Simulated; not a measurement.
# GdTaO3: a trial structure relaxed, part 3 of 3

The task: take a trial cell of GdTaO3 to zero force and stress.

DFT PBE, scalar-relativistic, plane waves, PAW. Earlier steps stand in the parts before.

### 4 Final relaxation

The end of the coarse run is made exact in the group found at a tolerance of 0.06 Å and reduced to its primitive cell.

Input file input.yaml:

```yaml
crystal:
  lattice:
    - [4.0450562277, 0.0, 0.0]
    - [0.0, 4.0450562277, 0.0]
    - [0.0, 0.0, 4.0450562277]
  atoms:
    - { symbol: Gd, position: [0.0, 0.0, 0.0], spin: 7.18 }
    - { symbol: Ta, position: [0.5, 0.5, 0.5] }
    - { symbol: O, position: [0.0, 0.5, 0.5] }
    - { symbol: O, position: [0.5, 0.5, 0.0] }
    - { symbol: O, position: [0.5, 0.0, 0.5] }
basis:
  ecutwfc: 420
kpoints:
  mp_grid: { grid: [10, 10, 10] }
hamiltonian:
  xc: pbe
scf:
  occupations: { method: gaussian, width: 0.1 }
output:
  forces: true
  stress: true
  eigenvalues: true
  populations: true
magnetization:
  spin_polarized: true
relax:
  adjacent_minimum: "off"
  f_tol: 0.01
  max_steps: 80
  cell: { stress_tol: 0.05 }
```

Launch:

```sh
$ dft run input.yaml --threads 1 --pin off --max-ram 2560MiB --backend cpu --events-out ev --progress --plain --runs-dir out
```

Log:

```text
Warning: RAYON_NUM_THREADS=1 ignored (pool sized by the plan → 1); use --threads N
Gd: projections on atomic orbitals take those of the free atom [Kr 4d10] 4f7 5s2 5p6 5d1 6s2, of charge +0.00 (hamiltonian.pseudopotentials.projection_atoms); the dataset's partial waves leave at most 2.5e-4 of an orbital's norm unspanned inside its sphere
Engine: dft, x86_64-unknown-linux-gnu
Pseudopotentials: kind: paw
Pseudopotential: Gd, paw, valence charge 18, recommended cutoff 420 eV (normal), Gd.paw
Pseudopotential: Ta, paw, valence charge 13, recommended cutoff 420 eV (normal), Ta.paw
Pseudopotential: O, paw, valence charge 6, recommended cutoff 420 eV (normal), O.paw
Functional definition: PBE
  parameter kappa = 0.804
  parameter beta = 0.06672455060314922
  exchange = pbe_x(kappa = kappa, mu = beta*pi^2/3)
  correlation = pbe_c(beta = beta)
Crystal: 5 atoms, lattice volume = 66.187 Å³
Basis set: ecut = 420 eV, 1309 PW (Γ), exchange–correlation on 60×60×60 points (8 copies of the dense FFT grid, shifted against one another)
Bands: 34, of which v1, the nominal top of the filled ones, is band 25 counted from 1 (24 counted from 0)
Symmetry: 48 space group operations
Space group: Pm-3m (ITA 221), of the structure as read, at distance tolerance 4.0e-5 Å
Magnetic group: BNS 221.92 (UNI 1594), of the structure as read, at distance tolerance 4.0e-5 Å
k-points: 56 of 1000
Non-local potential: Gd, projectors of the file, l = 0: 3, l = 1: 2, l = 2: 2, l = 3: 3
Non-local potential: Ta, projectors of the file, l = 0: 3, l = 1: 2, l = 2: 2, l = 3: 1
Non-local potential: O, projectors of the file, l = 0: 2, l = 1: 2, l = 2: 1
PAW form: soft (Blöchl's): semilocal exchange-correlation on the pseudo side does not see the compensation charge
PAW one-centre angular grid: Gd, 590 points (default); XC on 64 Gauss nodes
PAW one-centre angular grid: Ta, 590 points (default); XC on 64 Gauss nodes
PAW one-centre angular grid: O, 110 points (default); XC on 64 Gauss nodes
Initial density: superposition of atomic densities (chi_scale 0.1, normalization cell, long waves kept (reshape's long-wave potential 0.00 eV rms))
Starting moments: Σ|m| = 7.18 μB on 1 of 5 sites
Initial wavefunctions: pseudopotential atomic-orbital guess
Functional: x = pbe(κ = 0.804, μ = 0.2195149727645171), c = pbe(β = 0.06672455060314922)
SCF iter   1: F=—  HF=-20973.344396 eV  |F-HF|=—  |Δ(HF+E_count)|=         —  Δρ=4.97e-2 (↑4.97e-2 ↓4.84e-2)  dr2=8.59e0  dr2_m=1.38e-2  M=6.878 μB ∫|m|=7.015 μB  β_m=0.30  ethr=3.10e-3  ⟨swp⟩=5.6  Hψ=15320  notcnv=0
Mixer restart at iter 1: flushing history
preconditioner: auto → Kerker (q_TF=auto, 2.595 Å⁻¹)  [metal: Δε(μ)=0.013 eV  Ē_g=11.748 eV  σ=0.100 eV  W_gap=0.07  n_scr=18 (ndim 8)  ℏωp=28.5 eV  f_vac=0.000  D(μ)=10.38/eV (n_scr^D=170)]
spin=Collinear: Kerker preconditioning applied to the charge; magnetization (m = ρ↑ − ρ↓) channel mixes plain (no charge-response kernel on spin).
SCF iter   2: F=—  HF=-20972.586710 eV  |F-HF|=—  |Δ(HF+E_count)|=   7.58e-1  Δρ=2.65e-2 (↑2.44e-2 ↓2.65e-2)  dr2=2.35e0  dr2_m=1.10e-2  M=6.772 μB ∫|m|=6.907 μB  β_m=0.40  ethr=3.10e-3  ⟨swp⟩=3.0  Hψ=8262  notcnv=0  defer=137
SCF iter   3: F=—  HF=-20972.364899 eV  |F-HF|=—  |Δ(HF+E_count)|=   2.22e-1  Δρ=1.50e-2 (↑1.03e-2 ↓1.50e-2)  dr2=5.71e-1  dr2_m=9.49e-3  M=6.649 μB ∫|m|=6.764 μB  β_m=0.57  ethr=3.10e-3  ⟨swp⟩=2.9  Hψ=6196  notcnv=0  defer=161
SCF iter   4: F=—  HF=-20972.238997 eV  |F-HF|=—  |Δ(HF+E_count)|=   1.26e-1  Δρ=4.12e-3 (↑3.88e-3 ↓4.12e-3)  dr2=3.49e-2  dr2_m=9.02e-4  M=6.545 μB ∫|m|=6.629 μB  β_m=0.73  ethr=1.17e-3  ⟨swp⟩=3.0  Hψ=8545  notcnv=0  defer=179
SCF iter   5: F=—  HF=-20972.264913 eV  |F-HF|=—  |Δ(HF+E_count)|=   2.59e-2  Δρ=3.02e-3 (↑2.40e-3 ↓3.02e-3)  dr2=1.42e-2  dr2_m=7.18e-4  M=6.584 μB ∫|m|=6.652 μB  β_m=0.87  ethr=7.12e-5  ⟨swp⟩=2.0  Hψ=7656  notcnv=0  defer=182
SCF iter   6: F=—  HF=-20972.275016 eV  |F-HF|=—  |Δ(HF+E_count)|=   1.01e-2  Δρ=2.07e-3 (↑1.06e-3 ↓2.07e-3)  dr2=4.24e-3  dr2_m=5.44e-4  M=6.640 μB ∫|m|=6.703 μB  β_m=0.93  ethr=2.89e-5  ⟨swp⟩=2.0  Hψ=6820  notcnv=0  defer=193
SCF iter   7: F=—  HF=-20972.278470 eV  |F-HF|=—  |Δ(HF+E_count)|=   3.45e-3  Δρ=5.69e-4 (↑3.76e-4 ↓5.69e-4)  dr2=1.49e-4  dr2_m=1.02e-4  M=6.685 μB ∫|m|=6.748 μB  β_m=0.97  ethr=8.66e-6  ⟨swp⟩=2.0  Hψ=6937  notcnv=0  defer=197
SCF iter   8: F=—  HF=-20972.278769 eV  |F-HF|=—  |Δ(HF+E_count)|=   2.99e-4  Δρ=2.18e-4 (↑1.36e-4 ↓2.18e-4)  dr2=7.66e-6  dr2_m=1.71e-5  M=6.695 μB ∫|m|=6.760 μB  β_m=0.98  ethr=3.04e-7  ⟨swp⟩=2.0  Hψ=7090  notcnv=0  defer=195
SCF iter   9: F=—  HF=-20972.279990 eV  |F-HF|=—  |Δ(HF+E_count)|=   1.22e-3  Δρ=7.73e-5 (↑3.50e-5 ↓7.73e-5)  dr2=5.22e-6  dr2_m=7.85e-7  M=6.705 μB ∫|m|=6.772 μB  β_m=0.99  ethr=1.56e-8  ⟨swp⟩=3.1  Hψ=7717  notcnv=0  defer=195
SCF iter  10: F=—  HF=-20972.280007 eV  |F-HF|=—  |Δ(HF+E_count)|=   1.73e-5  Δρ=2.33e-5 (↑1.97e-5 ↓2.33e-5)  dr2=6.74e-7  dr2_m=1.39e-7  M=6.709 μB ∫|m|=6.776 μB  β_m=1.00  ethr=1.07e-8  ⟨swp⟩=2.0  Hψ=6629  notcnv=0  defer=195
SCF iter  11: F=—  HF=-20972.280008 eV  |F-HF|=—  |Δ(HF+E_count)|=   4.37e-7  Δρ=9.16e-6 (↑6.39e-6 ↓9.16e-6)  dr2=9.32e-8  dr2_m=1.74e-8  M=6.709 μB ∫|m|=6.776 μB  β_m=1.00  ethr=1.37e-9  ⟨swp⟩=2.0  Hψ=6523  notcnv=0  defer=195
SCF iter  12: F=-20972.280008 eV  HF=-20972.280008 eV  |F-HF|=2.10e-9  |Δ(HF+E_count)|=   1.45e-7  Δρ=3.06e-6 (↑1.65e-6 ↓3.06e-6)  dr2=3.54e-9  dr2_m=2.47e-9  M=6.709 μB ∫|m|=6.776 μB  ethr=1.90e-10  ⟨swp⟩=8.2  Hψ=16989  notcnv=0
the search or the solves at the SCF's close seem to have found levels that the self-consistency loop had missed (the run counts 1). By its estimate they hold under 1e-12 electrons; where the run keeps them, the occupations were computed again with them
SCF 1 converged in 12 iterations: F = -20972.280008 eV  dr2 = 3.54e-9
relax step   1: F+E_penalty+E_count = -20972.28000774 eV  Δ(F+E_penalty+E_count) = +0.000e0 eV  max|allowed force component| = 8.709e-29 eV/Å  Δτ_max = 0.0000 Å  P = -0.643 GPa  Ω = 66.187 Å³  (12 SCF iters, dr2 threshold 1.00e-7 eV, accepted)
[... 16 lines left out ...]
relax step   2: F+E_penalty+E_count = -20972.28144330 eV  Δ(F+E_penalty+E_count) = -1.436e-3 eV  max|allowed force component| = 5.049e-30 eV/Å  Δτ_max = 0.0000 Å  P = +0.196 GPa  Ω = 65.898 Å³  energy of the carried Pulay correction = +1.030e-3 eV  (8 SCF iters, dr2 threshold 5.00e-7 eV, accepted)
[... 12 lines left out ...]
relax step   3: F+E_penalty+E_count = -20972.28124400 eV  Δ(F+E_penalty+E_count) = +1.993e-4 eV  max|allowed force component| = 2.177e-29 eV/Å  Δτ_max = 0.0000 Å  P = -0.001 GPa  Ω = 65.966 Å³  energy of the carried Pulay correction = +7.901e-4 eV  (7 SCF iters, dr2 threshold 9.59e-8 eV, accepted)
[... 12 lines left out ...]
relax step   4: F+E_penalty+E_count = -20972.28061746 eV  Δ(F+E_penalty+E_count) = +6.265e-4 eV  max|allowed force component| = 2.514e-29 eV/Å  Δτ_max = 0.0000 Å  P = -0.021 GPa  Ω = 65.966 Å³  stress off target by 2.11e-2 GPa  SCF on the basis re-selected at this cell (its energy is not comparable with the rows above)  (8 SCF iters)
basis re-selected at this cell: Δ(F+E_penalty+E_count) = +6.265e-4 eV, ΔP = -0.020 GPa vs the last step (what re-selecting the basis moved, of the pressure what is left beyond the Pulay correction that the steps carried, after the strain that the cell walked since its last selection, with what the two solves' SCF thresholds leave and, on support functions, any second-order correction that the steps lacked; it is no measure of the basis error at this ecutwfc). This SCF's stress stands 2.11e-2 GPa from its target on what of the cell is left free (relax.cell.stress_tol is 5.00e-2 GPa) and its largest allowed force component is 2.51e-29 eV/Å (relax.f_tol is 1.00e-2 eV/Å): within both
SCF converged after 8 iterations
Magnetization: 6.7095 μB (27.8548 up, 21.1452 down)
Absolute magnetization: 6.7766 μB (∫|ρ↑−ρ↓|, with the PAW one-centre terms)
Spin contamination: 0.0914 ħ² per cell (⟨S²⟩ above its minimum at these occupations)
Per-site moments (μB) at R_I (Å): [(6.551318554738866, 1.178550436875512), (0.011601508540280171, 0.8333610058850426), (-0.010865749864351652, 0.8333610058850426), (-0.010865749864351945, 0.8333610058850426), (-0.010865749864351947, 0.8333610058850426)]
Free energy (F): -20972.280617 eV
Harris-Foulkes:  -20972.280617 eV  (|F-HF|=2.55e-11)
Internal energy: -20972.257974 eV  (E = F + TS)
E sigma→0 (E₀):  -20972.269296 eV
Entropy (-TS):   -0.022643 eV (-4.529 meV/atom)
Fermi energy:    16.314473 eV
--- Per-component energies (eV) ---
  E_band       = -67.942905
  E_kinetic    = 1284.658362
  E_local      = -3336.965152  (includes V_loc(G=0)·N_el)
  E_nonlocal   = 472.922514
  E_hartree    = 1292.995726
  E_xc         = -668.274404
  E_vxc        = -733.472332  (∫ρ·V_xc dr)
  E_paw        = -15333.500090  (= ΣΔE_a)
  E_vpaw       = -341.085354  (= ΣTr[D̂ρ^β])
  E_aug_tail   = 0.007430  (compensation charges beyond the density's cutoff)
  E_ewald      = -4684.102360
  E_smearing   = -0.022643  (= −TS)
  E_closure    = 0.000000  (closes the sum)
  Σ components = -20972.280617   (vs F -20972.280617, Δ=0.00e0)
--- Forces (eV/Å), atoms counted from 1 ---
  atom   1  Gd    -0.00000000    -0.00000000    -0.00000000
  atom   2  Ta    -0.00000000     0.00000000     0.00000000
  atom   3  O     -0.00000000     0.00000000     0.00000000
  atom   4  O     -0.00000000     0.00000000     0.00000000
  atom   5  O      0.00000000     0.00000000    -0.00000000
  max |Σ_I F_I| component: 6.36e-29 eV/Å
--- Stress (GPa, compression-positive) ---
       -0.021067      -0.000000      -0.000000
       -0.000000      -0.021067       0.000000
       -0.000000       0.000000      -0.021067
  P = ⅓ Tr σ = -0.0211 GPa (-0.211 kbar)
--- Band table (eV; the first three rows and the last of 112) ---
  k-point 0 ↑: bands = ["-53.5126", "-29.7383", "-20.1988", "-20.1988", "-20.1988", "-7.3731", "-7.3731", "-7.3731", "-5.6145", "-4.8072", "-4.8072", "9.2964", "9.2964", "9.2964", "10.3571", "10.3571", "10.3571", "11.2660", "11.2660", "11.2660", "11.8729", "11.8729", "11.8729", "12.0883", "12.0883", "12.0883", "12.2453", "14.6089", "14.6089", "14.6089", "15.5614", "15.5614", "15.8699", "19.0522"]
[... 3 lines left out ...]
--- Relaxed structure (3 steps of the walk, 3 accepted, 1 SCFs on fresh bases) ---
  F+E_penalty+E_count = -20972.28061746 eV   max|allowed force component| = 2.514e-29 eV/Å   (the final SCF, on the basis selected at the relaxed cell)
  cell:  # Å, volume = 65.9656 Å³
    - [4.0405382103517224, -7.222237291452134e-35, -2.407412430484045e-35]
    - [-7.222237291452134e-35, 4.0405382103517224, 0.0]
    - [8.024708101613482e-36, 0.0, 4.0405382103517224]
  atoms:
    - { symbol: Gd, position: [-1.2696518653722482e-34, 7.776617675399939e-35, 7.935324158569378e-36] }
    - { symbol: Ta, position: [0.49999999999999994, 0.49999999999999994, 0.49999999999999994] }
    - { symbol: O, position: [6.745025534784225e-35, 0.49999999999999994, 0.49999999999999994] }
    - { symbol: O, position: [0.49999999999999994, 0.49999999999999994, -7.935324158572987e-36] }
    - { symbol: O, position: [0.49999999999999994, -9.52238899029444e-36, 0.49999999999999994] }
--- Löwdin populations: 5 sites ---
  site symbol       q [e]    m [muB]
     0     Gd     17.0719     6.7183
     1     Ta     11.7862     0.0290
     2      O      6.6614    -0.0102
     3      O      6.6614    -0.0102
     4      O      6.6614    -0.0102
  spilling = 0.003215 (of n_electrons = 49.000000)
```

It took 2.3 min on 1 thread of Intel Xeon at 2.50GHz (Skylake/Cascade Lake), shared host; peak memory 0.54 GiB.

Relaxation path:

| step | E - E(step 1) (eV/cell) | largest force component (eV/Å) | pressure (GPa) | volume (Å³) |
| --- | --- | --- | --- | --- |
| 1 | 0.0000 | 0.0000 | -0.64 | 66.19 |
| 2 | -0.0014 | 0.0000 | 0.20 | 65.90 |
| 3 | -0.0012 | 0.0000 | 0.00 | 65.97 |
| 4 | -0.0006 | 0.0000 | -0.02 | 65.97 |

Step 1 is the start. Step 4 repeats the geometry before it on a plane-wave basis chosen anew for that cell, so its energy need not be comparable with the rows above.

|  | before | after | change |
| --- | --- | --- | --- |
| a (Å) | 4.045 | 4.041 | -0.1 % |
| b (Å) | 4.045 | 4.041 | -0.1 % |
| c (Å) | 4.045 | 4.041 | -0.1 % |
| volume (Å³/atom) | 13.24 | 13.19 | -0.3 % |
| shortest distance (Å) | 2.023 | 2.020 | -0.1 % |
| space group (0.01 Å) | Pm-3m | Pm-3m | same |

Forces and stress were held to the start's 48 operations: a distortion of lower symmetry was not tested.

Site by site:

```tsv
atom	moment in the atom's sphere (μB)	Löwdin electrons
Gd1	6.55	17.07
Ta2	0.01	11.79
O3	-0.01	6.66
O4	-0.01	6.66
O5	-0.01	6.66
```

The Löwdin counts miss 0.16 of the 49 electrons, which the atomic orbitals do not span, so they are no charges.

### 5 What came out

What follows sums up all 3 parts. Changes of volume or cell count from the first structure of part 1.

| quantity | value |
| --- | --- |
| symmetry at the end (tolerance 0.05 Å) | space group Pm-3m (No. 221) |
| conventional cell | a = 4.041 Å, b = 4.041 Å, c = 4.041 Å, α = 90.00°, β = 90.00°, γ = 90.00° |
| volume | 13.19 Å³/atom |
| energy over the elements (uncorrected; H, N, O, F and Cl as molecules) | -2.58 eV/atom |
| gap on the mesh | none (metal) |
| total moment | 6.71 μB/cell |

What this shows: The symmetry goes from space group Pmmm (No. 47) to space group Pm-3m (No. 221), and the volume per atom grows by 2.4 % from the first guess. A negative formation energy is needed for stability but isn't enough; other structures and compounds were not set against it here. No finished test with a distortion of lower symmetry is shown, so the end may be a saddle point. Spin-orbit coupling is left out for Gd, Ta. The open f shell has no Hubbard U here, which places its levels poorly. Other magnetic orders were not searched.
